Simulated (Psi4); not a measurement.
**CH4FGeN (SMILES [H]/N=[C](/F)[GeH3]) at PBE/6-31G(d) (spherical functions)**

Aim: the vertical ionisation energy of CH4FGeN at PBE/6-31G* (spherical functions), from 2 runs. 

The calculation is run with Psi4 1.11.

1 further run of the same task is left out (set aside as unsound or not needed). Runs told in other sessions of the task aren't counted.

**1. The molecule**

CH4FGeN has 8 atoms, charge 0, and is taken as a singlet. As SMILES, `[H]/N=[C](/F)[GeH3]`. The coordinates come from a PBE0-D4/def2-TZVP relaxation.

Bond lengths: N1–C2 1.246 Å, C2–F3 1.346 Å, C2–Ge4 1.978 Å, N1–H5 1.016 Å, Ge4–H6 1.532 Å, Ge4–H7 1.534 Å, Ge4–H8 1.532 Å. Angles: N1–C2–F3 117.4°, N1–C2–Ge4 131.1°, F3–C2–Ge4 111.5°, C2–N1–H5 111.2°, C2–Ge4–H6 108.9°, C2–Ge4–H7 106.6°, C2–Ge4–H8 108.9°, H6–Ge4–H7 111.0°, H6–Ge4–H8 110.4°, H7–Ge4–H8 111.0°.

**2. The energy at PBE/6-31G(d) (spherical functions)**

job.dat reads:

```
memory 2.2 GB

molecule {
  0 1
  N      1.895900     0.222300    -0.348500
  C      0.908100     0.027300     0.385600
  F      1.137400    -0.127100     1.702400
  Ge    -1.019900    -0.103800    -0.035500
  H      1.617200     0.325400    -1.319900
  H     -1.766200     1.006900     0.710300
  H     -1.149700     0.071600    -1.553900
  H     -1.530700    -1.479600     0.403700
  symmetry c1
}

set basis 6-31G*
set puream true
set e_convergence 1e-09
set d_convergence 1e-08
set scf_type pk
set dft_radial_points 99
set dft_spherical_points 590

e, wfn = energy("pbe", return_wfn=True)
```

On the command line:

```sh
$ psi4 -n 1 job.dat job.out
```

job.out:

```text
[...]
  Running in c1 symmetry.
[...]
  Nuclear repulsion =  257.992179624617791
[...]
  Multiplicity = 1
[...]
  Nalpha       = 29
  Nbeta        = 29
[...]
    Number of basis functions: 82
[...]
   @RKS iter   1: -2269.46314710466095   -1.43057e+00   3.54198e-02 DIIS/ADIIS
[...]
   @RKS iter  13: -2271.25470992841474   -1.27329e-11   9.30087e-09 DIIS
[...]
    Orbital Energies [Eh]
    ---------------------
    Doubly Occupied:
       1A   -397.055884     2A    -49.202004     3A    -43.818137
       4A    -43.817864     5A    -43.817827     6A    -24.281837
       7A    -13.993884     8A    -10.006268     9A     -6.005299
      10A     -4.219941    11A     -4.219333    12A     -4.219104
      13A     -1.124182    14A     -1.107212    15A     -1.106847
      16A     -1.106420    17A     -1.104603    18A     -1.104531
      19A     -0.836648    20A     -0.570350    21A     -0.528905
      22A     -0.455023    23A     -0.408745    24A     -0.402284
      25A     -0.334361    26A     -0.322883    27A     -0.306865
      28A     -0.273908    29A     -0.233911
[...]
  @RKS Final Energy: -2271.25470992841474
   => Energetics <=
    Nuclear Repulsion Energy =            257.9921796246177905
    One-Electron Energy =               -3674.3583312822715925
    Two-Electron Energy =                1247.8366129500711850
    DFT Exchange-Correlation Energy =    -102.7251712208315411
    Empirical Dispersion Energy =           0.0000000000000000
    VV10 Nonlocal Energy =                  0.0000000000000000
    Total Energy =                      -2271.2547099284147407
[...]
 Multipole Moments:
 ------------------------------------------------------------------------------------
     Multipole            Electronic (a.u.)      Nuclear  (a.u.)        Total (a.u.)
 ------------------------------------------------------------------------------------
 L = 1.  Multiply by 2.5417464519 to convert [e a0] to [Debye]
 Dipole X            :         -5.6478883            4.8042873           -0.8436010
 Dipole Y            :         -0.6700954            0.6620271           -0.0080683
 Dipole Z            :          0.8890876           -1.4420851           -0.5529976
 Magnitude           :                                                    1.0087289
[...]
```

It took 11 s on 1 thread of Intel Xeon Platinum 8488C (Sapphire Rapids), shared host; peak memory 1.1 GiB.

**3. The doublet cation: energy and forces at UPBE/6-31G(d) (spherical functions)**

ch4fgen.in reads:

```
memory 2200 mb

molecule m {
  1 2
  N      1.895900     0.222300    -0.348500
  C      0.908100     0.027300     0.385600
  F      1.137400    -0.127100     1.702400
  Ge    -1.019900    -0.103800    -0.035500
  H      1.617200     0.325400    -1.319900
  H     -1.766200     1.006900     0.710300
  H     -1.149700     0.071600    -1.553900
  H     -1.530700    -1.479600     0.403700
  symmetry c1
}

set reference uks
set puream true
set e_convergence 1e-09
set d_convergence 1e-08
set scf_type pk
set dft_radial_points 99
set dft_spherical_points 590
set maxiter 100

energy_value, wavefunction = gradient("pbe/6-31G*", return_wfn=True)
oeprop(wavefunction, "QUADRUPOLE", "MULLIKEN_CHARGES", "LOWDIN_CHARGES", title="PBE")
print_variables()
```

On the command line:

```sh
$ psi4 -i ch4fgen.in -o ch4fgen.out -n 1
```

ch4fgen.out, shortened:

```text
[...]
  Running in c1 symmetry.
[...]
  Nuclear repulsion =  257.992179624617791
[...]
  Multiplicity = 2
[...]
  Nalpha       = 29
  Nbeta        = 28
[...]
    Number of basis functions: 82
[...]
   @UKS iter   1: -2269.05828213682844   -1.02571e+00   3.53511e-02 ADIIS/DIIS
[...]
   @UKS iter  17: -2270.88880017398105   -1.09139e-11   9.85736e-09 DIIS
[...]
   @S^2 Observed:                7.532285161E-01
[...]
  @UKS Final Energy: -2270.88880017398105
   => Energetics <=
    Nuclear Repulsion Energy =            257.9921796246177905
    One-Electron Energy =               -3659.9953140414218069
    Two-Electron Energy =                1233.4750720296683539
    DFT Exchange-Correlation Energy =    -102.3607377868450499
    Empirical Dispersion Energy =           0.0000000000000000
    VV10 Nonlocal Energy =                  0.0000000000000000
    Total Energy =                      -2270.8888001739810534
  UHF NO Occupations:
  HONO-2 :   27  A 1.9993465
  HONO-1 :   28  A 1.9993197
[...]
  -Total Gradient:
     Atom            X                  Y                   Z
    ------   -----------------  -----------------  -----------------
       1        0.025351438282    -0.001868197323     0.032534304993
       2       -0.045010928217     0.007356098412    -0.087796890485
       3        0.019229654040    -0.000129714915     0.014803160588
       4        0.041897854864     0.001240577122     0.021382230244
       5       -0.022323871641    -0.005670247247     0.026014684859
       6       -0.006825691959    -0.008333208835    -0.006120963735
       7       -0.003895764638    -0.000785089102     0.003284511681
       8       -0.008410848474     0.008188504813    -0.004083610572
[...]
 Multipole Moments:
 ------------------------------------------------------------------------------------
     Multipole            Electronic (a.u.)      Nuclear  (a.u.)        Total (a.u.)
[...]
```

Run time: 25 s. Hardware: 1 thread of Intel Xeon Platinum 8488C (Sapphire Rapids), shared host; peak memory 1.1 GiB.

**4. Summary of results**

Level: PBE/6-31G* (spherical functions).

| quantity | value |
| --- | --- |
| singlet CH4FGeN: total energy | -2271.25471 Eh |
| singlet CH4FGeN: dipole moment | 2.56 D |
| singlet CH4FGeN: HOMO energy | -6.37 eV |
| singlet CH4FGeN: LUMO energy | -1.21 eV |
| singlet CH4FGeN: HOMO–LUMO gap | 5.15 eV |
| doublet cation: total energy | -2270.88880 Eh |
| doublet cation: HOMO energy (highest over α and β) | -14.21 eV |
| doublet cation: LUMO energy (lowest over α and β) | -13.45 eV |
| doublet cation: ⟨S²⟩ | 0.753 |
| doublet cation: largest force on an atom | 5.088 eV/Å |
| vertical ionisation energy (to the doublet cation) | 9.957 eV |

**Reading.** Removing an electron at fixed nuclei costs 9.96 eV (961 kJ/mol). −ε(HOMO) before ionisation, 6.37 eV, is 3.59 eV below this ionisation energy. Mulliken charges (doublet cation) run from -0.26 on N1 to +0.55 on C2; they depend strongly on the basis.
